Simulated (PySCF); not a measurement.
# WBr₆ (-2): ligand-field states

Aim: compute the ligand-field states of WBr₆ (-2).

Computed with PySCF 2.14.0 and routines of our own; the level stands in each step. Atoms count from 0.

## Step 1: The starting structure

7 atoms, charge -2, states of the metal's open shell are computed; geometry from: model geometry, bond lengths from ionic radii.

## Step 2: Ligand-field states: state-averaged CASSCF in water

What the job is given:

```
{"job": {"kind": "lf", "basis": {"metal": "x2c-TZVPall", "ligand": "x2c-SVPall"}, "nevpt": true, "solvent": "water"}, "charge": -2, "metal": "W", "open_shell": "d2"}
W      0.000000     0.000000     0.000000
Br     0.000000     0.000000     2.520000
Br     0.000000     0.000000    -2.520000
Br     2.520000     0.000000     0.000000
Br    -2.520000     0.000000     0.000000
Br     0.000000     2.520000     0.000000
Br    -0.000000    -2.520000     0.000000
```

Method: state-averaged CASSCF of the metal d shell, SC-NEVPT2 on the averaged canonical orbitals, state-interaction spin-orbit coupling.

On the command line:

```console
$ OMP_NUM_THREADS=1 python lf_run.py task.json out
```

This one command runs all jobs of the session in turn.

Output:

```text
basis functions 273, electrons 286, active (2e, 5o)
stage 1: DIIS on the effective Fock matrix, level shift 0.30
cycle   1  E = -31762.0400509669  dE = -3.176e+04  max|g| = 1.423e+00
cycle   2  E = -31761.5018615012  dE =  5.382e-01  max|g| = 1.467e+00
cycle   3  E = -31763.5431678175  dE = -2.041e+00  max|g| = 8.757e-01
cycle   4  E = -31764.6609453587  dE = -1.118e+00  max|g| = 6.599e-02
cycle   5  E = -31764.6728735259  dE = -1.193e-02  max|g| = 7.239e-02
cycle   6  E = -31764.6792908002  dE = -6.417e-03  max|g| = 4.165e-02
cycle   7  E = -31764.6804668635  dE = -1.176e-03  max|g| = 3.818e-02
cycle   8  E = -31764.6816898878  dE = -1.223e-03  max|g| = 7.450e-03
cycle   9  E = -31764.6817964125  dE = -1.065e-04  max|g| = 4.888e-03
cycle  10  E = -31764.6818120080  dE = -1.560e-05  max|g| = 3.919e-03
cycle  11  E = -31764.6818267229  dE = -1.471e-05  max|g| = 2.729e-03
cycle  12  E = -31764.6818337152  dE = -6.992e-06  max|g| = 1.333e-03
cycle  13  E = -31764.6818349046  dE = -1.189e-06  max|g| = 1.291e-03
cycle  14  E = -31764.6818360425  dE = -1.138e-06  max|g| = 8.074e-04
cycle  15  E = -31764.6818364071  dE = -3.647e-07  max|g| = 6.203e-04
cycle  16  E = -31764.6818366358  dE = -2.287e-07  max|g| = 3.904e-04
cycle  17  E = -31764.6818367431  dE = -1.073e-07  max|g| = 2.966e-04
cycle  18  E = -31764.6818367961  dE = -5.299e-08  max|g| = 2.273e-04
cycle  19  E = -31764.6818368228  dE = -2.673e-08  max|g| = 1.546e-04
cycle  20  E = -31764.6818368368  dE = -1.397e-08  max|g| = 1.127e-04
cycle  21  E = -31764.6818368444  dE = -7.567e-09  max|g| = 6.940e-05
cycle  22  E = -31764.6818368485  dE = -4.093e-09  max|g| = 6.506e-05
cycle  23  E = -31764.6818368507  dE = -2.212e-09  max|g| = 5.151e-05
cycle  24  E = -31764.6818368519  dE = -1.259e-09  max|g| = 3.765e-05
cycle  25  E = -31764.6818368526  dE = -7.058e-10  max|g| = 2.962e-05
cycle  26  E = -31764.6818368530  dE = -4.075e-10  max|g| = 2.211e-05
cycle  27  E = -31764.6818368533  dE = -2.292e-10  max|g| = 1.645e-05
cycle  28  E = -31764.6818368534  dE = -1.019e-10  max|g| = 1.224e-05
cycle  29  E = -31764.6818368534  dE = -7.276e-11  max|g| = 9.102e-06
converged average energy = -31764.6818368534

 mult deg   label        CASSCF/cm-1   NEVPT2/cm-1
   3   3   3T1g                0.0           0.0
   1   3   1T2g             8477.6        7134.8
   1   2   1Eg              8680.3        7420.5
   1   1   1A1g            20050.3       16665.6
   3   3   3T2g            24631.8       26910.9
   3   3   3T1g            31467.4       31620.7
   1   3   1T2g            32707.3       33176.4
   1   3   1T1g            35112.0       35275.6
   3   1   3A2g            50793.4       54187.8
   1   2   1Eg             59098.9       60350.3
   1   1   1A1g            68412.8       66621.8

spin-orbit levels / cm-1
      0.00  x2  3T1g 0.94 1Eg 0.05
    183.58  x3  3T1g 0.94 1T2g 0.04
   3570.70  x3  3T1g 0.99
   4342.03  x1  3T1g 0.94 1A1g 0.05
   9444.25  x3  1T2g 0.94 3T1g 0.05
   9938.66  x2  1Eg 0.94 3T1g 0.05
  19315.56  x1  1A1g 0.91 3T1g 0.06 3T1g 0.03
  28028.12  x1  3T2g 1.00
  28596.12  x3  3T2g 0.94
  29537.95  x3  3T2g 0.92 3T1g 0.05
  29597.04  x2  3T2g 0.89 3T1g 0.08
  32479.50  x1  3T1g 0.95 1A1g 0.04
  33174.79  x3  3T1g 0.92 1T1g 0.05
  33508.73  x3  3T1g 0.55 1T2g 0.44
  35443.02  x2  3T1g 0.90 3T2g 0.09
  37138.86  x3  1T2g 0.55 3T1g 0.42
  38209.44  x3  1T1g 0.92 3T2g 0.04 3T1g 0.03
  57079.05  x3  3A2g 0.98
  63126.54  x2  1Eg 0.99
  69456.67  x1  1A1g 0.99
```

It took 2.8 min on 1 thread of Intel Xeon Platinum 8488C, shared host; peak memory 1.1 GiB.

Warnings kept with the result: strongly covalent, metal-shell active space is small for this complex.

In short:

| quantity | value |
| --- | --- |
| spin-orbit constant ζ | 2221 cm⁻¹ |

Powder susceptibility:

| T (K) | χT (cm³ K/mol) | μ(eff) |
| --- | --- | --- |
| 2 | 0.002 | 0.12 |
| 5 | 0.004 | 0.18 |
| 10 | 0.008 | 0.26 |
| 20 | 0.017 | 0.36 |
| 30 | 0.025 | 0.45 |
| 50 | 0.042 | 0.58 |
| 75 | 0.062 | 0.70 |
| 100 | 0.080 | 0.80 |
| 150 | 0.108 | 0.93 |
| 200 | 0.128 | 1.01 |
| 250 | 0.145 | 1.07 |
| 300 | 0.159 | 1.13 |

## Step 3: Ligand-field states: state-averaged CASSCF (axial bond length × 0.9) in water

What the job is given:

```
{"job": {"kind": "lf", "basis": {"metal": "x2c-TZVPall", "ligand": "x2c-SVPall"}, "nevpt": true, "solvent": "water", "reuse": true}, "charge": -2, "metal": "W", "open_shell": "d2"}
W      0.000000     0.000000     0.000000
Br     0.000000     0.000000     2.268000
Br     0.000000     0.000000    -2.268000
Br     2.520000     0.000000     0.000000
Br    -2.520000     0.000000     0.000000
Br     0.000000     2.520000     0.000000
Br    -0.000000    -2.520000     0.000000
```

Level: state-averaged CASSCF of the metal d shell, SC-NEVPT2 on the averaged canonical orbitals, state-interaction spin-orbit coupling.

Output:

```text
basis functions 273, electrons 286, active (2e, 5o)
start from the orbitals of the previous structure
stage 1: DIIS on the effective Fock matrix, level shift 0.30
cycle   1  E = -31758.1862582920  dE = -3.176e+04  max|g| = 6.922e+01
cycle   2  E = -31763.5093205266  dE = -5.323e+00  max|g| = 4.866e-01
cycle   3  E = -31764.3472216837  dE = -8.379e-01  max|g| = 4.472e-01
cycle   4  E = -31764.5854557893  dE = -2.382e-01  max|g| = 1.037e-01
cycle   5  E = -31764.6074855260  dE = -2.203e-02  max|g| = 2.610e-02
cycle   6  E = -31764.6093477943  dE = -1.862e-03  max|g| = 1.924e-02
cycle   7  E = -31764.6099714884  dE = -6.237e-04  max|g| = 7.800e-03
cycle   8  E = -31764.6101121856  dE = -1.407e-04  max|g| = 4.528e-03
cycle   9  E = -31764.6101568715  dE = -4.469e-05  max|g| = 2.735e-03
cycle  10  E = -31764.6101708705  dE = -1.400e-05  max|g| = 1.659e-03
cycle  11  E = -31764.6101751522  dE = -4.282e-06  max|g| = 9.593e-04
cycle  12  E = -31764.6101764724  dE = -1.320e-06  max|g| = 5.520e-04
cycle  13  E = -31764.6101768123  dE = -3.400e-07  max|g| = 3.099e-04
cycle  14  E = -31764.6101768936  dE = -8.128e-08  max|g| = 1.759e-04
cycle  15  E = -31764.6101769219  dE = -2.826e-08  max|g| = 9.685e-05
cycle  16  E = -31764.6101769351  dE = -1.321e-08  max|g| = 5.263e-05
cycle  17  E = -31764.6101769400  dE = -4.904e-09  max|g| = 2.967e-05
cycle  18  E = -31764.6101769417  dE = -1.670e-09  max|g| = 2.123e-05
cycle  19  E = -31764.6101769422  dE = -5.602e-10  max|g| = 1.504e-05
cycle  20  E = -31764.6101769424  dE = -2.256e-10  max|g| = 1.047e-05
cycle  21  E = -31764.6101769425  dE = -6.548e-11  max|g| = 8.920e-06
converged average energy = -31764.6101769425

 mult deg   label        CASSCF/cm-1   NEVPT2/cm-1
   3   2   3Eg                 0.0           0.0
   3   1   3A2g             2676.8        3137.2
   1   1   1A1g             7460.9        5703.1
   1   2   1Eg              7824.1        6622.1
   1   1   1B2g            10559.8        9594.5
   1   1   1B1g            10603.7        9773.6
   1   1   1A1g            20125.4       16902.1
   3   2   3Eg             25284.1       27569.9
   3   1   3A2g            28622.9       28664.8
   3   1   3B2g            31210.9       32238.0
   1   1   1A2g            32214.9       32338.5
   1   2   1Eg             32162.1       33045.2
   3   2   3Eg             38891.6       38191.6
   1   1   1B2g            40369.7       39058.1
   1   2   1Eg             42273.5       41370.6
   3   1   3B1g            56859.5       59210.9
   1   1   1A1g            58651.6       59854.1
   1   1   1B1g            66792.5       66444.9
   1   1   1A1g            78124.1       74701.4

spin-orbit levels / cm-1
      0.00  x1  3Eg 0.96
    115.70  x1  3Eg 0.97
    994.24  x2  3Eg 0.80 3A2g 0.14 1Eg 0.05
   1275.45  x1  3Eg 0.61 3A2g 0.27 1A1g 0.10
   3385.53  x1  3Eg 0.99
   5410.65  x2  3A2g 0.77 3Eg 0.18 1Eg 0.04
   5563.62  x1  3A2g 0.60 3Eg 0.32 1A1g 0.05
   8289.64  x1  1A1g 0.87 3A2g 0.09 3Eg 0.03
   8916.66  x2  1Eg 0.89 3A2g 0.08
  11671.64  x1  1B2g 0.96
  11993.10  x1  1B1g 0.96
  19438.62  x1  1A1g 0.91 3Eg 0.03
  28768.53  x1  3Eg 0.98
  28828.14  x1  3Eg 0.98
  29124.51  x2  3Eg 0.72 3A2g 0.26
  29447.81  x1  3A2g 0.48 3Eg 0.48
  30209.98  x1  3Eg 0.87 1A2g 0.13
  30970.43  x2  3A2g 0.65 3Eg 0.20 1Eg 0.13
  32409.89  x1  3Eg 0.50 3A2g 0.48
  34142.38  x2  3B2g 0.95
  34147.92  x1  3B2g 0.94 3Eg 0.04
  35185.16  x1  1A2g 0.86 3Eg 0.12
  35789.85  x2  1Eg 0.84 3A2g 0.08 3Eg 0.05
  39168.22  x1  3Eg 0.99
  39259.97  x1  3Eg 0.97
  39516.67  x1  1B2g 0.56 3Eg 0.42
  40204.19  x2  3Eg 0.84 1Eg 0.12
  41984.14  x1  3Eg 0.95 3B2g 0.04
  43292.34  x1  3Eg 0.57 1B2g 0.42
  44167.22  x2  1Eg 0.86 3Eg 0.11
```

Wall time 2.4 min (1 thread of Intel Xeon Platinum 8488C, shared host); peak memory 0.64 GiB.

Warnings kept with the result: an active orbital is not mainly the metal shell.

An active orbital is only 59 % metal, under the run's own bar for a metal shell, so levels, ζ, ground spin and magnetism of this run may not be those of the metal's shell and are not read here.

## Step 4: Ligand-field states: state-averaged CASSCF (axial bond length × 0.95) in water

The job, as its differences from that of step 3:

```diff
@@ -2,4 +2,4 @@
 W      0.000000     0.000000     0.000000
-Br     0.000000     0.000000     2.268000
-Br     0.000000     0.000000    -2.268000
+Br     0.000000     0.000000     2.394000
+Br     0.000000     0.000000    -2.394000
 Br     2.520000     0.000000     0.000000
```

Level: state-averaged CASSCF of the metal d shell, SC-NEVPT2 on the averaged canonical orbitals, state-interaction spin-orbit coupling.

Output:

```text
basis functions 273, electrons 286, active (2e, 5o)
start from the orbitals of the previous structure
stage 1: DIIS on the effective Fock matrix, level shift 0.30
cycle   1  E = -31761.9735869817  dE = -3.176e+04  max|g| = 4.401e+01
cycle   2  E = -31764.5843566939  dE = -2.611e+00  max|g| = 3.416e-01
cycle   3  E = -31764.6485344844  dE = -6.418e-02  max|g| = 8.657e-02
cycle   4  E = -31764.6538488825  dE = -5.314e-03  max|g| = 4.500e-02
cycle   5  E = -31764.6565425909  dE = -2.694e-03  max|g| = 1.305e-02
cycle   6  E = -31764.6569113799  dE = -3.688e-04  max|g| = 8.617e-03
cycle   7  E = -31764.6570253750  dE = -1.140e-04  max|g| = 4.132e-03
cycle   8  E = -31764.6570657660  dE = -4.039e-05  max|g| = 1.808e-03
cycle   9  E = -31764.6570782998  dE = -1.253e-05  max|g| = 9.833e-04
cycle  10  E = -31764.6570823683  dE = -4.069e-06  max|g| = 5.786e-04
cycle  11  E = -31764.6570835440  dE = -1.176e-06  max|g| = 3.378e-04
cycle  12  E = -31764.6570838909  dE = -3.468e-07  max|g| = 1.965e-04
cycle  13  E = -31764.6570839614  dE = -7.056e-08  max|g| = 1.120e-04
cycle  14  E = -31764.6570839822  dE = -2.082e-08  max|g| = 8.444e-05
cycle  15  E = -31764.6570839941  dE = -1.187e-08  max|g| = 5.226e-05
cycle  16  E = -31764.6570839990  dE = -4.937e-09  max|g| = 4.279e-05
cycle  17  E = -31764.6570840014  dE = -2.354e-09  max|g| = 3.727e-05
cycle  18  E = -31764.6570840026  dE = -1.219e-09  max|g| = 3.161e-05
cycle  19  E = -31764.6570840032  dE = -6.221e-10  max|g| = 2.119e-05
cycle  20  E = -31764.6570840036  dE = -3.893e-10  max|g| = 1.829e-05
cycle  21  E = -31764.6570840038  dE = -2.001e-10  max|g| = 1.925e-05
cycle  22  E = -31764.6570840039  dE = -1.055e-10  max|g| = 1.921e-05
cycle  23  E = -31764.6570840040  dE = -1.055e-10  max|g| = 1.671e-05
cycle  24  E = -31764.6570840041  dE = -1.055e-10  max|g| = 1.556e-05
cycle  25  E = -31764.6570840042  dE = -4.366e-11  max|g| = 1.540e-05
cycle  26  E = -31764.6570840042  dE = -3.638e-11  max|g| = 1.303e-05
cycle  27  E = -31764.6570840043  dE = -4.002e-11  max|g| = 1.238e-05
cycle  28  E = -31764.6570840043  dE = -2.547e-11  max|g| = 1.259e-05
cycle  29  E = -31764.6570840043  dE = -1.455e-11  max|g| = 1.306e-05
cycle  30  E = -31764.6570840043  dE = -7.276e-12  max|g| = 1.287e-05
cycle  31  E = -31764.6570840043  dE = -1.819e-11  max|g| = 1.073e-05
cycle  32  E = -31764.6570840044  dE = -4.002e-11  max|g| = 1.151e-05
cycle  33  E = -31764.6570840044  dE = -2.183e-11  max|g| = 1.082e-05
cycle  34  E = -31764.6570840044  dE = -1.819e-11  max|g| = 1.022e-05
cycle  35  E = -31764.6570840044  dE = -1.455e-11  max|g| = 9.645e-06
converged average energy = -31764.6570840044

 mult deg   label        CASSCF/cm-1   NEVPT2/cm-1
   3   2   3Eg                 0.0           0.0
   3   1   3A2g             1078.4        1284.6
   1   1   1A1g             8196.4        6821.5
   1   2   1Eg              8208.3        6929.6
   1   1   1B2g             9344.3        8159.8
   1   1   1B1g             9447.4        8379.5
   1   1   1A1g            20032.8       16674.2
   3   2   3Eg             25208.1       27460.6
   3   1   3B2g            28392.4       30249.3
   3   1   3A2g            30229.3       30400.0
   1   2   1Eg             32614.6       33267.9
   1   1   1A2g            33856.2       34068.4
   3   2   3Eg             35272.7       35203.8
   1   1   1B2g            37005.5       36801.3
   1   2   1Eg             38895.3       38722.5
   3   1   3B1g            54306.4       57362.6
   1   1   1A1g            59938.4       61101.9
   1   1   1B1g            63419.9       64068.8
   1   1   1A1g            73173.9       71090.3

spin-orbit levels / cm-1
      0.00  x1  3Eg 0.95 1B1g 0.04
    145.99  x1  3Eg 0.96 1B2g 0.03
    647.22  x2  3Eg 0.64 3A2g 0.30 1Eg 0.05
    683.98  x1  3A2g 0.48 3Eg 0.44 1A1g 0.06
   3483.43  x1  3Eg 0.99
   4186.23  x2  3A2g 0.66 3Eg 0.33
   4686.55  x1  3Eg 0.50 3A2g 0.44 1A1g 0.05
   9204.66  x2  1Eg 0.93 3A2g 0.04
   9319.41  x1  1A1g 0.92 3A2g 0.04
  10364.17  x1  1B2g 0.95 3Eg 0.04
  10756.89  x1  1B1g 0.95 3Eg 0.04
  19282.42  x1  1A1g 0.92 3Eg 0.04
  28749.62  x1  3Eg 0.97
  28864.03  x1  3Eg 0.97
  29368.96  x2  3Eg 0.88 3A2g 0.08
  30035.18  x1  3Eg 0.75 3A2g 0.21
  30279.35  x1  3Eg 0.92 1A2g 0.07
  32185.00  x2  3B2g 0.61 3A2g 0.29 1Eg 0.05
  32310.19  x1  3B2g 0.91 3Eg 0.06
  32453.69  x2  3A2g 0.49 3B2g 0.32 1Eg 0.12
  33319.75  x1  3A2g 0.69 3Eg 0.20 3Eg 0.09
  35759.58  x2  1Eg 0.61 3Eg 0.23 3A2g 0.09
  36039.04  x1  3Eg 0.71 1A2g 0.28
  36725.50  x1  3Eg 0.88 3A2g 0.07
  37020.05  x1  3Eg 0.52 1B2g 0.46
  37201.90  x1  1A2g 0.65 3Eg 0.28 3Eg 0.07
  37916.68  x2  3Eg 0.64 1Eg 0.19 1Eg 0.07
  39113.47  x1  3Eg 0.93 3B2g 0.06
  40758.48  x1  1B2g 0.52 3Eg 0.47
  41607.47  x2  1Eg 0.88 3Eg 0.08
```

It took 3.3 min on 1 thread of Intel Xeon Platinum 8488C, shared host; peak memory 0.67 GiB.

Warnings kept with the result: strongly covalent, metal-shell active space is small for this complex.

Key values:

| quantity | value |
| --- | --- |
| spin-orbit constant ζ | 2184 cm⁻¹ |

Powder susceptibility:

| T (K) | χT (cm³ K/mol) | μ(eff) |
| --- | --- | --- |
| 2 | 0.002 | 0.12 |
| 20 | 0.018 | 0.38 |
| 100 | 0.080 | 0.80 |
| 300 | 0.175 | 1.18 |

## Step 5: Ligand-field states: state-averaged CASSCF (axial bond length × 1.05) in water

The job, as its differences from that of step 4:

```diff
@@ -2,4 +2,4 @@
 W      0.000000     0.000000     0.000000
-Br     0.000000     0.000000     2.394000
-Br     0.000000     0.000000    -2.394000
+Br     0.000000     0.000000     2.646000
+Br     0.000000     0.000000    -2.646000
 Br     2.520000     0.000000     0.000000
```

With the program's defaults for keys left out, this is: state-averaged CASSCF of the metal d shell, SC-NEVPT2 on the averaged canonical orbitals, state-interaction spin-orbit coupling.

Output:

```text
basis functions 273, electrons 286, active (2e, 5o)
start from the orbitals of the previous structure
stage 1: DIIS on the effective Fock matrix, level shift 0.30
cycle   1  E = -31760.8892451466  dE = -3.176e+04  max|g| = 4.360e+01
cycle   2  E = -31764.5541531327  dE = -3.665e+00  max|g| = 4.461e-01
cycle   3  E = -31764.6725502625  dE = -1.184e-01  max|g| = 1.209e-01
cycle   4  E = -31764.6861415723  dE = -1.359e-02  max|g| = 5.118e-02
cycle   5  E = -31764.6909149291  dE = -4.773e-03  max|g| = 2.766e-02
cycle   6  E = -31764.6919215555  dE = -1.007e-03  max|g| = 1.572e-02
cycle   7  E = -31764.6922472816  dE = -3.257e-04  max|g| = 8.779e-03
cycle   8  E = -31764.6923664046  dE = -1.191e-04  max|g| = 4.445e-03
cycle   9  E = -31764.6924020441  dE = -3.564e-05  max|g| = 2.512e-03
cycle  10  E = -31764.6924124277  dE = -1.038e-05  max|g| = 1.466e-03
...
cycle  28  E = -31764.6924156435  dE = -9.459e-11  max|g| = 1.726e-05
cycle  29  E = -31764.6924156436  dE = -1.455e-11  max|g| = 1.697e-05
cycle  30  E = -31764.6924156436  dE = -7.276e-12  max|g| = 1.687e-05
cycle  31  E = -31764.6924156436  dE = -7.276e-12  max|g| = 1.666e-05
cycle  32  E = -31764.6924156436  dE = -7.276e-12  max|g| = 1.648e-05
cycle  33  E = -31764.6924156436  dE = -7.276e-12  max|g| = 1.545e-05
cycle  34  E = -31764.6924156436  dE =  1.091e-11  max|g| = 1.650e-05
cycle  35  E = -31764.6924156436  dE = -2.183e-11  max|g| = 1.648e-05
cycle  36  E = -31764.6924156436  dE =  0.000e+00  max|g| = 1.621e-05
cycle  37  E = -31764.6924156436  dE = -4.729e-11  max|g| = 1.149e-05
cycle  38  E = -31764.6924156438  dE = -1.965e-10  max|g| = 6.645e-06
converged average energy = -31764.6924156438

 mult deg   label        CASSCF/cm-1   NEVPT2/cm-1
   3   1   3A2g                0.0           0.0
   3   2   3Eg               737.7         883.1
   1   1   1B2g             8536.9        7258.9
   1   1   1B1g             8878.8        7632.5
   1   2   1Eg              9401.9        8152.7
   1   1   1A1g             9745.9        8621.9
   1   1   1A1g            20766.5       17581.2
   3   1   3B2g            21300.8       23800.3
   3   2   3Eg             23396.0       25530.8
   1   1   1B2g            28961.6       29835.9
   3   2   3Eg             29665.6       30200.1
   1   2   1Eg             30826.7       31273.6
   3   1   3A2g            33178.9       33373.1
   1   2   1Eg             34526.6       34877.1
   1   1   1A2g            36830.3       37011.9
   3   1   3B1g            47686.1       51243.8
   1   1   1A1g            55010.9       55969.5
   1   1   1B1g            55314.3       56939.4
   1   1   1A1g            67504.7       66006.5

spin-orbit levels / cm-1
      0.00  x1  3A2g 0.70 3Eg 0.25 1A1g 0.04
    318.46  x2  3A2g 0.59 3Eg 0.36 1Eg 0.04
    581.47  x1  3Eg 0.92 1B1g 0.06
    811.64  x1  3Eg 0.93 1B2g 0.06
   3894.32  x2  3Eg 0.61 3A2g 0.38
   4233.40  x1  3Eg 0.99
   4834.01  x1  3Eg 0.70 3A2g 0.25 1A1g 0.05
   9343.70  x1  1B2g 0.92 3Eg 0.06
   9986.89  x1  1B1g 0.93 3Eg 0.06
  10205.68  x2  1Eg 0.93
  10899.43  x1  1A1g 0.94 3A2g 0.03
  19951.90  x1  1A1g 0.90 3Eg 0.04
  25407.59  x1  3B2g 0.77 3Eg 0.22
  25651.49  x2  3B2g 0.83 3Eg 0.12
  27271.64  x1  3Eg 0.95 3Eg 0.04
  27433.05  x1  3Eg 0.91 3Eg 0.04
  27614.90  x1  3Eg 0.87 1B2g 0.05 3Eg 0.04
  27791.26  x2  3Eg 0.83 3B2g 0.10 1Eg 0.05
  28229.33  x1  3Eg 0.70 3B2g 0.18 3Eg 0.11
  30906.70  x1  1B2g 0.55 3Eg 0.44
  31649.56  x2  3Eg 0.77 1Eg 0.17 3A2g 0.04
  32002.74  x1  3Eg 0.75 3A2g 0.17 1A1g 0.03
  32360.94  x1  3Eg 0.91 1A2g 0.05 3Eg 0.04
  33002.03  x1  3Eg 0.87 3Eg 0.08 3B2g 0.03
  33957.92  x2  1Eg 0.58 3A2g 0.25 3Eg 0.08
  34075.55  x1  3Eg 0.51 1B2g 0.38 3Eg 0.09
  35288.36  x2  3A2g 0.42 1Eg 0.30 1Eg 0.19
  36523.16  x1  3A2g 0.80 3Eg 0.17
  38268.82  x2  1Eg 0.63 3A2g 0.28 3Eg 0.07
  39674.62  x1  1A2g 0.94 3Eg 0.04
```

Run time: 3.4 min. Hardware: 1 thread of Intel Xeon Platinum 8488C, shared host; peak memory 0.67 GiB.

Warnings kept with the result: strongly covalent, metal-shell active space is small for this complex; spin Hamiltonian not valid, low-lying orbital states.

From this job:

| quantity | value |
| --- | --- |
| spin-orbit constant ζ | 2242 cm⁻¹ |

Powder susceptibility:

| T (K) | χT (cm³ K/mol) | μ(eff) |
| --- | --- | --- |
| 2 | 0.001 | 0.10 |
| 20 | 0.013 | 0.32 |
| 100 | 0.064 | 0.72 |
| 300 | 0.162 | 1.14 |

[end of part 1 of 2]
